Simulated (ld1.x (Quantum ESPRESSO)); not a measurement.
**Ruthenium: generating and testing an ultrasoft potential**

Task: generate the file, and judge it by its errors in other configurations, its logarithmic derivatives, its ghosts and its cutoff.

Program: ld1.x (Quantum ESPRESSO) 7.5. Reference atom: PBE, scalar-relativistic, spherical and spin-unpolarised. All values are calculated.

## (1) The design

Typed settings, in words:

```json
{
 "element": "ruthenium (Ru, Z = 44)",
 "type": "ultrasoft",
 "frozen core": "[Ar] 3d10",
 "valence charge": "16",
 "reference configuration": "4s2 4p6 4d7 5s1 5p0",
 "partial waves": "4s (bound): rcut 1.30, rcutus 1.55 bohr; 5s (bound): rcut 1.30, rcutus 1.55 bohr; 4p (bound): rcut 1.50, rcutus 1.95 bohr; 5p (bound, empty): rcut 1.50, rcutus 1.95 bohr; 4d (bound): rcut 1.10, rcutus 1.35 bohr; 4d channel at 0.3 Ry: rcut 1.10, rcutus 1.35 bohr; 4f channel at -0.1 Ry: rcut 1.35, rcutus 1.70 bohr; 4f channel at 2.05 Ry: rcut 1.35, rcutus 1.70 bohr",
 "local potential": "all-electron potential smoothed inside 1.10 bohr (lloc = -1)",
 "core correction": "a·sin(br)/r model core, default radius (core density twice the valence density)",
 "augmentation charge": "PSQ, radius 0.90 bohr"
}
```

An earlier all-electron run gives the scale for the radii.

All-electron outer shells of the reference configuration (PBE, scalar-relativistic, ld1.x):

```
shell  level (eV)  outermost node (bohr)  outermost maximum (bohr)
   3p     -447.22                   0.16                      0.36
   3d     -273.12                      –                      0.30
   4s      -76.37                   0.48                      0.92
   4p      -46.42                   0.49                      0.98
   4d       -5.20                   0.48                      1.21
   5s       -4.24                   1.24                      2.73
   5p       -0.91                   1.41                      3.97
```

## (2) The generation run

Ru.in

```
 &input
   title='Ru', zed=44., rel=1, dft='PBE', iswitch=3,
   config='[Kr] 4d7 4f-2 5s1 5p0',
   nld=4, rlderiv=2.15, eminld=-8.0, emaxld=5.0, deld=0.04
 /
 &inputp
   pseudotype=3, tm=.true., lloc=-1, rcloc=1.10,
   nlcc=.true.,
   which_augfun='PSQ', rmatch_augfun=0.90,
   file_pseudopw='Ru.UPF', file_wfcaegen='ae.wfc', file_wfcncgen='nc.wfc', file_beta='beta', file_chi='chi', file_wfcusgen='us.wfc'
 /
8
4S  1  0   2.00   0.00  1.30  1.55  0.0
5S  2  0   1.00   0.00  1.30  1.55  0.0
4P  2  1   6.00   0.00  1.50  1.95  0.0
5P  3  1   0.00   0.00  1.50  1.95  0.0
4D  3  2   7.00   0.00  1.10  1.35  0.0
4D  3  2   0.00   0.30  1.10  1.35  0.0
4F  4  3  -2.00  -0.10  1.35  1.70  0.0
4F  4  3  -2.00   2.05  1.35  1.70  0.0
 &test
   configts(1)='4s2 4p6 4d7 5s1 5p0'
 /
```

The run is started by

```
ld1.x < Ru.in > Ru.out
```

The output, Ru.out (without the banner and most projector matrices):

```text
     Program LD1 v.7.5
     --------------------------- All-electron run ----------------------------

     Ru
     scalar relativistic calculation

     atomic number is 44.00
     dft =PBE   lsd =0 sic =0 latt =0  beta=0.20 tr2=1.0E-14
     Exchange-correlation= PBE
                           (   1   4   3   4   0   0   0)
     mesh =1233 r(mesh) = 101.06970 a.u. xmin = -7.00 dx = 0.01250
     1 Ry =  13.60569312 eV, c = 137.03599908

     n l     nl                  e(Ry)          e(Ha)          e(eV)
     1 0     1S 1( 2.00)     -1612.3846      -806.1923    -21937.6096
     2 0     2S 1( 2.00)      -231.8268      -115.9134     -3154.1644
     2 1     2P 1( 6.00)      -207.6229      -103.8115     -2824.8535
     3 0     3S 1( 2.00)       -40.8245       -20.4122      -555.4456
     3 1     3P 1( 6.00)       -32.8704       -16.4352      -447.2241
     4 0     4S 1( 2.00)        -5.6131        -2.8066       -76.3706
     4 1     4P 1( 6.00)        -3.4115        -1.7057       -46.4157
     3 2     3D 1(10.00)       -20.0737       -10.0369      -273.1169
     4 2     4D 1( 7.00)        -0.3823        -0.1912        -5.2021
     5 0     5S 1( 1.00)        -0.3116        -0.1558        -4.2393
     5 1     5P 1( 0.00)        -0.0671        -0.0335        -0.9124

     final scf error:  6.1E-15 reached in  31 iterations

     Etot =   -9061.510603 Ry,   -4530.755302 Ha, -123288.132501 eV

     Ekin =    9370.519994 Ry,    4685.259997 Ha,  127492.419439 eV
     Encl =  -21859.366718 Ry,  -10929.683359 Ha, -297411.835423 eV
     Eh   =    3694.086781 Ry,    1847.043390 Ha,   50260.611109 eV
     Exc  =    -266.750660 Ry,    -133.375330 Ha,   -3629.327625 eV

     normalization and overlap integrals

     s(1S/1S) =  1.000000  <r> =   0.0334  <r2> =    0.0015  r(max) =   0.0216
     s(2S/2S) =  1.000000  <r> =   0.1457  <r2> =    0.0250  r(max) =   0.1229
     s(2P/2P) =  1.000000  <r> =   0.1270  <r2> =    0.0197  r(max) =   0.0981
     s(3S/3S) =  1.000000  <r> =   0.4027  <r2> =    0.1856  r(max) =   0.3600
     s(3P/3P) =  1.000000  <r> =   0.4030  <r2> =    0.1888  r(max) =   0.3555
     s(4S/4S) =  1.000000  <r> =   1.0189  <r2> =    1.1771  r(max) =   0.9193
     s(4P/4P) =  1.000000  <r> =   1.1285  <r2> =    1.4617  r(max) =   0.9785
     s(3D/3D) =  1.000000  <r> =   0.3841  <r2> =    0.1767  r(max) =   0.3022
     s(4D/4D) =  1.000000  <r> =   1.7020  <r2> =    3.6414  r(max) =   1.2102
     s(5S/5S) =  1.000000  <r> =   3.3894  <r2> =   13.3290  r(max) =   2.7273
     s(5P/5P) =  1.000000  <r> =   5.3169  <r2> =   33.9885  r(max) =   3.9682

     ------------------------ End of All-electron run ------------------------

     --------------------- Generating US pseudopotential ---------------------

      Generating local potential from pseudized AE potential:
      Matching radius rcloc =   1.1000

      Local pseudo, rcloc= 1.095 Estimated cut-off energy=    20.80 Ry

      Computing core charge for nlcc:

       r > 0.66 : true rho core
       r < 0.66 : rho core = a sin(br)/r    a=  33.56  b=   4.08

      Integrated core pseudo-charge :   6.95
      Wfc-us  4S rcutus= 1.554  Estimated cut-off energy=    22.42 Ry
      Wfc-us  5S rcutus= 1.554  Estimated cut-off energy=    44.44 Ry
      Wfc-us  4P rcutus= 1.946  Estimated cut-off energy=    22.81 Ry
      Wfc-us  5P rcutus= 1.946  Estimated cut-off energy=    42.60 Ry
      Wfc-us  4D rcutus= 1.338  Estimated cut-off energy=    62.61 Ry
      Wfc-us  4D rcutus= 1.338  Estimated cut-off energy=    64.11 Ry
      Wfc-us  4F rcutus= 1.717  Estimated cut-off energy=    47.82 Ry
      Wfc-us  4F rcutus= 1.717  Estimated cut-off energy=    50.30 Ry

     Q pseudized with Bessel functions
     Expected ecutrho=     634.5300 due to l1=  3   l2=  3

     ------------------- End of pseudopotential generation -------------------

     [... the all-electron block is printed once more ...]


     Computing logarithmic derivative in   2.13738
     Computing logarithmic derivative in   2.13738
     Computing the partial wave expansion
     R is outside the sphere for l=    0 j= 0.00
     R is outside the sphere for l=    0 j= 0.00
     R is outside the sphere for l=    1 j= 0.00
     R is outside the sphere for l=    1 j= 0.00
     R is outside the sphere for l=    2 j= 0.00
     R is outside the sphere for l=    2 j= 0.00
     R is outside the sphere for l=    3 j= 0.00
     R is outside the sphere for l=    3 j= 0.00

     ---------------------- Testing the pseudopotential ----------------------

     Ru
     scalar relativistic calculation

     atomic number is 44.00   valence charge is 16.00
     dft =PBE   lsd =0 sic =0 latt =0  beta=0.20 tr2=1.0E-14
     mesh =1233 r(mesh) = 101.06970 xmin = -7.00 dx = 0.01250

     n l     nl             e AE (Ry)        e PS (Ry)    De AE-PS (Ry)
     1 0     4S   1( 2.00)       -5.61314       -5.61310       -0.00003
     2 1     4P   1( 6.00)       -3.41149       -3.41147       -0.00002
     3 2     4D   1( 7.00)       -0.38235       -0.38233       -0.00001
     2 0     5S   1( 1.00)       -0.31159       -0.31158       -0.00001
     3 1     5P   1( 0.00)       -0.06706       -0.06706       -0.00000

     eps = 5.3E-15  iter =  6

     Etot =   -9061.510603 Ry,   -4530.755302 Ha, -123288.132501 eV
     Etotps =  -208.192161 Ry,    -104.096081 Ha,   -2832.598659 eV

     Ekin =      61.558662 Ry,      30.779331 Ha,     837.548262 eV
     Encl =    -424.199198 Ry,    -212.099599 Ha,   -5771.524115 eV
     Ehrt =     160.425213 Ry,      80.212607 Ha,    2182.696221 eV
     Ecxc =     -40.845597 Ry,     -20.422799 Ha,    -555.732661 eV
     (Ecc =     -18.399162 Ry,      -9.199581 Ha,    -250.333350 eV)
     Epseu=      34.868759 Ry,      17.434380 Ha,     474.413635 eV

     ---------------------- End of pseudopotential test ----------------------
```

It took 2.3 s on 1 thread of Neoverse-V1, shared host. This counts the later configuration tests of the new file too.

All-electron and pseudo partial waves u(r) = r·R(r), from the program's wave files:

```tsv
r (bohr)	4s AE	4s PS
0.098	0.4097	0.2986
0.195	-0.2035	0.5787
0.292	-0.6282	0.8293
0.390	-0.4350	1.0406
0.488	0.0396	1.2012
0.585	0.5088	1.3058
0.682	0.8580	1.3557
0.780	1.0666	1.3541
0.878	1.1501	1.3071
0.975	1.1421	1.2251
1.072	1.0758	1.1185
1.170	0.9758	0.9965
1.268	0.8616	0.8705
1.365	0.7469	0.7497
1.463	0.6369	0.6373
1.560	0.5378	0.5378
1.658	0.4491	0.4491
1.755	0.3731	0.3731
1.852	0.3081	0.3081
1.950	0.2528	0.2528
2.047	0.2069	0.2069
2.145	0.1686	0.1686
2.242	0.1372	0.1372
2.340	0.1112	0.1112
2.438	0.0899	0.0899
2.535	0.0727	0.0727
```

(Part 1 of 2 ends here.)
